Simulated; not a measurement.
# CaI3: one candidate of a structure search

Aim: relax a trial structure of CaI3 and see where it ends.

Method: DFT PBE, scalar-relativistic, plane waves, PAW.

**1. The starting structure**

Symmetry: P4/mmm, No. 123, tetragonal system. Conventional cell: a = 4.786 Å, b = 4.786 Å, c = 8.235 Å, α = 90.00°, β = 90.00°, γ = 90.00°. Ca (site symmetry 4/mmm) has 6 I at 2.48 to 3.38 Å as nearest neighbours. Around I (site symmetry 4mm) lie 1 Ca at 2.48 Å. I (site symmetry 4/mmm) has 4 Ca at 3.38 Å as nearest neighbours.

Structure file:

```
CELL_PARAMETERS angstrom
4.78566 0.00000 0.00000
0.00000 4.78566 0.00000
0.00000 0.00000 8.23519
ATOMIC_POSITIONS crystal
Ca 0.00000 0.00000 0.50000
I 0.00000 0.00000 0.80106
I 0.00000 0.00000 0.19894
I 0.50000 0.50000 0.50000
```

A structure generator made this guess: random cell by space group and Wyckoff sites (P4/mmm, No. 123). The dimensions are guesses.

**2. A first look at the guess**

input.yaml

```yaml
crystal:
  lattice:
    - [4.78566479, 0.0, 0.0]
    - [0.0, 4.78566479, 0.0]
    - [0.0, 0.0, 8.23518983]
  atoms:
    - { symbol: Ca, position: [0.0, 0.0, 0.5] }
    - { symbol: I, position: [0.0, 0.0, 0.80105836] }
    - { symbol: I, position: [0.0, 0.0, 0.19894164] }
    - { symbol: I, position: [0.5, 0.5, 0.5] }
basis:
  ecutwfc: 420
kpoints:
  mp_grid: { grid: [4, 4, 2] }
hamiltonian:
  xc: pbe
scf:
  occupations: { method: gaussian, width: 0.1 }
  lower_state_search: "off"
output:
  forces: true
  stress: true
  eigenvalues: true
```

Run with:

```sh
$ dft run input.yaml --threads 1 --pin off --max-ram 2048MiB --backend cpu --events-out ev --progress --plain --runs-dir out
```

What it wrote, shortened:

```text
[...]
SCF converged after 8 iterations
Free energy (F): -24357.687634 eV
[...]
E sigma→0 (E₀):  -24357.687217 eV
Entropy (-TS):   -0.000833 eV (-0.208 meV/atom)
Fermi energy:    3.043845 eV
[...]
--- Forces (eV/Å), atoms counted from 1 ---
  atom   1  Ca     0.00000000     0.00000000     0.00000000
  atom   2  I      0.00000000     0.00000000     4.15856401
  atom   3  I      0.00000000     0.00000000    -4.15856401
  atom   4  I      0.00000000     0.00000000     0.00000000
[...]
--- Stress (GPa, compression-positive) ---
       -0.465673       0.000000       0.000000
        0.000000      -0.465673       0.000000
        0.000000       0.000000      15.814156
  P = ⅓ Tr σ = 4.9609 GPa (49.609 kbar)
--- Band table (eV; the first three rows and the last of 12) ---
[...]
```

Run time: 5.6 s. Hardware: 1 thread of Arm Neoverse V1, shared host; peak memory 0.39 GiB.

The probe gives pressure 5.0 GPa, largest force 4.16 eV/Å, gap on this mesh none (metal). A guess like this is first relaxed loosely on the coarse mesh.

(Continued in part 2 of 4.)
